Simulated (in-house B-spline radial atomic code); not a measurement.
# Cm⁺ in a hard spherical wall

What does confinement do to Cm⁺? The free system is solved first, then the same system inside hard walls. More than one configuration is followed.

Method: scalar-relativistic (spin-free one-electron X2C) Hartree-Fock, spin-polarised, average of configuration, Fermi nucleus, basis-set limit. Code: in-house B-spline radial atomic code version 1.

### 1 Starting point

```
element       : curium (Z = 96)
charge        : +1
electrons     : 95
configuration : [Rn] 5f7 7s2
Hamiltonian   : scalar-relativistic (X2C)
nucleus       : Fermi, rms radius 5.815 fm
```

The outer shells:

[Rn] 5f7 7s2
```
[Rn] core
5f [↑ ][↑ ][↑ ][↑ ][↑ ][↑ ][↑ ]
7s [↑↓]
```

Where spins are not typed, each open shell is filled with up spins first.

### 2 Reference run without a wall

The run's settings:

```ini
Z = 96
electrons = 95.0
configuration = [Rn] 5f7 7s2
hamiltonian = x2c
method = hf
spin_polarised = True
nucleus = fermi
rms_radius = 5.815319278795736
mass_number = 247
atomic_mass = 247.070352678
speed_of_light = 137.035999084
```

Main fields of the result record, rounded:

```text
status: converged
scf [iteration, energy, orbital gradient]:
  - [1, -31206.1277024, 1.73]
  - [2, -31219.6581525, 0.541]
  - [3, -31226.5948387, 0.161]
  - [4, -31227.3324696, 0.0635]
  - [5, -31227.4638494, 0.0178]
  - [6, -31227.4755029, 0.00628]
  - [7, -31227.4766524, 0.00187]
  - [8, -31227.4769008, 0.0009]
  - [9, -31227.4769272, 8.06e-05]
  - [10, -31227.4769275, 1.42e-05]
  - [11, -31227.4769275, 2.88e-06]
  - [12, -31227.4769275, 7.61e-07]
energy [hartree]: {"total": -31227.4769275, "kinetic": 39173.4079608, "nuclear": -81472.8405007, "coulomb": 11589.8252389, "exact_exchange": -517.869626494}
orbitals [hartree, bohr; first row names the columns]:
  - ["name", "occ", "eps", "<r>", "<r^2>", "<1/r>", "r_max"]
  - ["1s up", 1.0, -4742.6819, 0.01183, 0.00020406, 155.33, 0.0064109]
  - ["1s down", 1.0, -4742.682, 0.01183, 0.00020406, 155.33, 0.0064109]
  - ["2s up", 1.0, -908.36544, 0.052599, 0.0033552, 37.424, 0.044919]
  - ["2s down", 1.0, -908.36491, 0.052599, 0.0033552, 37.424, 0.044919]
  - ["2p up", 3.0, -750.39447, 0.049735, 0.0030533, 26.257, 0.038144]
  - ["2p down", 3.0, -750.39408, 0.049734, 0.0030532, 26.258, 0.038144]
  - ["3s up", 1.0, -236.13977, 0.13777, 0.021896, 13.098, 0.12827]
  - ["3s down", 1.0, -236.08111, 0.13775, 0.021892, 13.1, 0.12826]
  - ["3p up", 3.0, -192.05491, 0.14243, 0.023678, 10.202, 0.13128]
  - ["3p down", 3.0, -191.98642, 0.14241, 0.023671, 10.204, 0.13127]
  - ["3d up", 5.0, -153.01008, 0.13117, 0.020122, 9.1319, 0.10807]
  - ["3d down", 5.0, -152.93562, 0.13113, 0.02011, 9.1342, 0.10805]
  - ["4s up", 1.0, -63.735913, 0.29847, 0.10067, 5.4741, 0.28539]
  - ["4s down", 1.0, -63.700916, 0.29851, 0.10069, 5.4717, 0.28543]
  - ["4p up", 3.0, -49.07688, 0.32108, 0.11723, 4.4942, 0.30502]
  - ["4p down", 3.0, -49.046232, 0.32107, 0.11721, 4.493, 0.30507]
  - ["4d up", 5.0, -34.110347, 0.33409, 0.12847, 3.9811, 0.30926]
  - ["4d down", 5.0, -34.074374, 0.33396, 0.12831, 3.981, 0.30932]
  - ["5s up", 1.0, -15.407238, 0.62007, 0.42956, 2.3758, 0.58934]
  - ["5s down", 1.0, -15.195699, 0.61646, 0.42442, 2.3943, 0.58762]
  - ["5p up", 3.0, -10.708523, 0.695, 0.54193, 1.9755, 0.65213]
  - ["5p down", 3.0, -10.411761, 0.6895, 0.53318, 1.9944, 0.64927]
  - ["4f up", 7.0, -18.9918, 0.32684, 0.12436, 3.6162, 0.26664]
  - ["4f down", 7.0, -18.897764, 0.32729, 0.12465, 3.6108, 0.26715]
  - ["5d up", 5.0, -5.5897966, 0.81375, 0.75204, 1.6281, 0.7355]
  - ["5d down", 5.0, -5.1285818, 0.80475, 0.73514, 1.6484, 0.73007]
  - ["6s up", 1.0, -2.863152, 1.3548, 2.0512, 1.002, 1.2448]
  - ["6s down", 1.0, -2.6176022, 1.3824, 2.137, 0.97288, 1.2546]
  - ["6p up", 3.0, -1.5660715, 1.643, 3.0377, 0.79403, 1.4682]
  - ["6p down", 3.0, -1.3884677, 1.7064, 3.2805, 0.75494, 1.4977]
  - ["5f up", 7.0, -0.89267433, 1.1743, 1.6549, 1.1161, 0.91673]
  - ["7s up", 1.0, -0.44858064, 3.6208, 14.671, 0.34553, 3.1731]
  - ["7s down", 1.0, -0.43398316, 3.7146, 15.449, 0.3371, 3.262]
sum_r [bohr^k]: {"-1": 898.2945, "1": 55.13482, "2": 80.70631}
specific_mass_shift [hartree m_e]: -13282.09
```

Wall time 0.39 s (1 thread, shared host).

### 3 Wall at 6.61 bohr, configuration [Rn] 5f7 7s2

Changes to the settings of step 2:

```diff
@@ -11 +11,2 @@
 speed_of_light = 137.035999084
+wall_radius = 6.61
```

Main fields:

```text
status: converged
iterations: 12
energy [hartree]: {"total": -31227.4433214, "kinetic": 39173.7120259, "nuclear": -81476.0289211, "coulomb": 11592.7687116, "exact_exchange": -517.895137806}
orbitals [hartree, bohr; first row names the columns]:
  - ["name", "occ", "eps", "<r>"]
  - ["1s up", 1.0, -4742.6498, 0.01183]
  - ["1s down", 1.0, -4742.6498, 0.01183]
  - ["2s up", 1.0, -908.33382, 0.052599]
  - ["2s down", 1.0, -908.33332, 0.052599]
  - ["2p up", 3.0, -750.36274, 0.049735]
  - ["2p down", 3.0, -750.36235, 0.049734]
  - ["3s up", 1.0, -236.10839, 0.13777]
  - ["3s down", 1.0, -236.04983, 0.13775]
  - ["3p up", 3.0, -192.02339, 0.14243]
  - ["3p down", 3.0, -191.955, 0.14241]
  - ["3d up", 5.0, -152.97854, 0.13117]
  - ["3d down", 5.0, -152.90418, 0.13113]
  - ["4s up", 1.0, -63.704671, 0.29846]
  - ["4s down", 1.0, -63.669751, 0.29851]
  - ["4p up", 3.0, -49.045472, 0.32108]
  - ["4p down", 3.0, -49.014867, 0.32107]
  - ["4d up", 5.0, -34.07893, 0.3341]
  - ["4d down", 5.0, -34.04301, 0.33396]
  - ["5s up", 1.0, -15.376209, 0.62006]
  - ["5s down", 1.0, -15.164986, 0.61644]
  - ["5p up", 3.0, -10.677165, 0.69501]
  - ["5p down", 3.0, -10.380748, 0.68952]
  - ["4f up", 7.0, -18.96033, 0.32685]
  - ["4f down", 7.0, -18.866411, 0.32729]
  - ["5d up", 5.0, -5.5584125, 0.81377]
  - ["5d down", 5.0, -5.0976736, 0.80477]
  - ["6s up", 1.0, -2.83351, 1.3547]
  - ["6s down", 1.0, -2.5881608, 1.3822]
  - ["6p up", 3.0, -1.5366857, 1.6456]
  - ["6p down", 3.0, -1.3592696, 1.7101]
  - ["5f up", 7.0, -0.86170941, 1.1755]
  - ["7s up", 1.0, -0.42339224, 3.3626]
  - ["7s down", 1.0, -0.40815964, 3.4128]
sum_r [bohr^k]: {"-1": 898.3281, "1": 54.60244, "2": 75.76251}
energy_minus_base [hartree]: 0.0336061341
```

It took 0.27 s on 1 thread, shared host.

energy_minus_base is the energy less that of the reference run.

### 4 Wall at 2.91 bohr, configuration [Rn] 5f7 7s2

Changes to the settings of step 3:

```diff
@@ -11,2 +11,2 @@
 speed_of_light = 137.035999084
-wall_radius = 6.61
+wall_radius = 2.91
```

Main fields:

```text
status: converged
iterations: 10
energy [hartree]: {"total": -31223.2889992, "kinetic": 39193.9670531, "nuclear": -81561.7263148, "coulomb": 11663.4668064, "exact_exchange": -518.996543869}
orbitals [hartree, bohr; first row names the columns]:
  - ["name", "occ", "eps", "<r>"]
  - ["1s up", 1.0, -4741.7993, 0.01183]
  - ["1s down", 1.0, -4741.7999, 0.01183]
  - ["2s up", 1.0, -907.51594, 0.0526]
  - ["2s down", 1.0, -907.51596, 0.052599]
  - ["2p up", 3.0, -749.54025, 0.049735]
  - ["2p down", 3.0, -749.54048, 0.049735]
  - ["3s up", 1.0, -235.30937, 0.13777]
  - ["3s down", 1.0, -235.25281, 0.13775]
  - ["3p up", 3.0, -191.22024, 0.14243]
  - ["3p down", 3.0, -191.15409, 0.14241]
  - ["3d up", 5.0, -152.17258, 0.13117]
  - ["3d down", 5.0, -152.10043, 0.13114]
  - ["4s up", 1.0, -62.923407, 0.29846]
  - ["4s down", 1.0, -62.890241, 0.2985]
  - ["4p up", 3.0, -48.260195, 0.32113]
  - ["4p down", 3.0, -48.231195, 0.32113]
  - ["4d up", 5.0, -33.292309, 0.33419]
  - ["4d down", 5.0, -33.257882, 0.33406]
  - ["5s up", 1.0, -14.636778, 0.6202]
  - ["5s down", 1.0, -14.431809, 0.61649]
  - ["5p up", 3.0, -9.9375491, 0.69676]
  - ["5p down", 3.0, -9.6463488, 0.69105]
  - ["4f up", 7.0, -18.172271, 0.32701]
  - ["4f down", 7.0, -18.080756, 0.32745]
  - ["5d up", 5.0, -4.8388053, 0.81971]
  - ["5d down", 5.0, -4.3798375, 0.81015]
  - ["6s up", 1.0, -2.2783772, 1.3405]
  - ["6s down", 1.0, -2.0358231, 1.3598]
  - ["6p up", 3.0, -0.94611166, 1.5432]
  - ["6p down", 3.0, -0.7556414, 1.5698]
  - ["5f up", 7.0, -0.19926134, 1.1517]
  - ["7s up", 1.0, 1.2848621, 1.8441]
  - ["7s down", 1.0, 1.3577144, 1.8381]
sum_r [bohr^k]: {"-1": 899.2345, "1": 50.64783, "2": 54.21335}
energy_minus_base [hartree]: 4.18792834
```

It took 0.2 s on 1 thread, shared host.

### 5 Wall at 1.29 bohr, configuration [Rn] 5f7 7s2

Changes to the settings of step 4:

```diff
@@ -11,2 +11,2 @@
 speed_of_light = 137.035999084
-wall_radius = 2.91
+wall_radius = 1.29
```

Main fields:

```text
status: converged
iterations: 9
energy [hartree]: {"total": -31045.4940489, "kinetic": 39811.3607484, "nuclear": -82809.6253332, "coulomb": 12490.1144812, "exact_exchange": -537.343945315}
orbitals [hartree, bohr; first row names the columns]:
  - ["name", "occ", "eps", "<r>"]
  - ["1s up", 1.0, -4729.3833, 0.01183]
  - ["1s down", 1.0, -4729.3843, 0.01183]
  - ["2s up", 1.0, -895.85806, 0.052613]
  - ["2s down", 1.0, -895.85216, 0.052612]
  - ["2p up", 3.0, -737.82103, 0.049754]
  - ["2p down", 3.0, -737.81505, 0.049752]
  - ["3s up", 1.0, -224.4667, 0.13791]
  - ["3s down", 1.0, -224.32644, 0.13787]
  - ["3p up", 3.0, -180.38185, 0.14266]
  - ["3p down", 3.0, -180.21725, 0.14261]
  - ["3d up", 5.0, -141.22984, 0.13149]
  - ["3d down", 5.0, -141.04799, 0.1314]
  - ["4s up", 1.0, -53.194058, 0.3001]
  - ["4s down", 1.0, -53.099747, 0.30025]
  - ["4p up", 3.0, -38.630695, 0.32431]
  - ["4p down", 3.0, -38.54864, 0.32435]
  - ["4d up", 5.0, -23.712819, 0.34032]
  - ["4d down", 5.0, -23.615348, 0.34008]
  - ["5s up", 1.0, -7.3902538, 0.63412]
  - ["5s down", 1.0, -6.9509299, 0.62962]
  - ["5p up", 3.0, -2.9274675, 0.69224]
  - ["5p down", 3.0, -2.3696195, 0.68875]
  - ["4f up", 7.0, -8.5852506, 0.33824]
  - ["4f down", 7.0, -8.3540141, 0.33948]
  - ["5d up", 5.0, 2.3233448, 0.74329]
  - ["5d down", 5.0, 3.0709475, 0.74192]
  - ["6s up", 1.0, 9.2799777, 0.80536]
  - ["6s down", 1.0, 9.5476952, 0.80986]
  - ["6p up", 3.0, 13.491913, 0.79292]
  - ["6p down", 3.0, 13.712122, 0.79653]
  - ["5f up", 7.0, 8.0517757, 0.77234]
  - ["7s up", 1.0, 33.010251, 0.76867]
  - ["7s down", 1.0, 33.138211, 0.76867]
sum_r [bohr^k]: {"-1": 912.3882, "1": 39.72586, "2": 26.40107}
energy_minus_base [hartree]: 181.982879
```

Wall time 0.17 s (1 thread, shared host).

### 6 Wall at 6.61 bohr, configuration [Rn] 5f8 7s1

The run's settings:

```ini
Z = 96
electrons = 95.0
configuration = [Rn] 5f8 7s1
hamiltonian = x2c
method = hf
spin_polarised = True
nucleus = fermi
rms_radius = 5.815319278795736
mass_number = 247
atomic_mass = 247.070352678
speed_of_light = 137.035999084
wall_radius = 6.61
```

Main fields:

```text
status: converged
iterations: 12
energy [hartree]: {"total": -31227.354634, "kinetic": 39172.7600316, "nuclear": -81496.716446, "coulomb": 11614.3317356, "exact_exchange": -517.729955276}
orbitals [hartree, bohr; first row names the columns]:
  - ["name", "occ", "eps", "<r>"]
  - ["1s up", 1.0, -4742.4267, 0.01183]
  - ["1s down", 1.0, -4742.4253, 0.01183]
  - ["2s up", 1.0, -908.09838, 0.052599]
  - ["2s down", 1.0, -908.09703, 0.052599]
  - ["2p up", 3.0, -750.12783, 0.049734]
  - ["2p down", 3.0, -750.12748, 0.049734]
  - ["3s up", 1.0, -235.85686, 0.13777]
  - ["3s down", 1.0, -235.80814, 0.13776]
  - ["3p up", 3.0, -191.77124, 0.14243]
  - ["3p down", 3.0, -191.71545, 0.14241]
  - ["3d up", 5.0, -152.72697, 0.13116]
  - ["3d down", 5.0, -152.66655, 0.13113]
  - ["4s up", 1.0, -63.454539, 0.29848]
  - ["4s down", 1.0, -63.424441, 0.29852]
  - ["4p up", 3.0, -48.796301, 0.32108]
  - ["4p down", 3.0, -48.770973, 0.32108]
  - ["4d up", 5.0, -33.829923, 0.33409]
  - ["4d down", 5.0, -33.800511, 0.33397]
  - ["5s up", 1.0, -15.109925, 0.62008]
  - ["5s down", 1.0, -14.934604, 0.61717]
  - ["5p up", 3.0, -10.409147, 0.69527]
  - ["5p down", 3.0, -10.165412, 0.6905]
  - ["4f up", 7.0, -18.706909, 0.32688]
  - ["4f down", 7.0, -18.630316, 0.32726]
  - ["5d up", 5.0, -5.2911262, 0.81557]
  - ["5d down", 5.0, -4.9095458, 0.80744]
  - ["6s up", 1.0, -2.6228548, 1.3737]
  - ["6s down", 1.0, -2.4038937, 1.4021]
  - ["6p up", 3.0, -1.369378, 1.6927]
  - ["6p down", 3.0, -1.211036, 1.7354]
  - ["5f up", 7.0, -0.62956687, 1.2315]
  - ["5f down", 1.0, -0.42133951, 1.3187]
  - ["7s up", 1.0, -0.38541086, 3.4791]
sum_r [bohr^k]: {"-1": 898.5413, "1": 53.29926, "2": 68.51412}
energy_minus_base [hartree]: 0.122293477
```

It took 0.31 s on 1 thread, shared host.

[end of part 1 of 2]
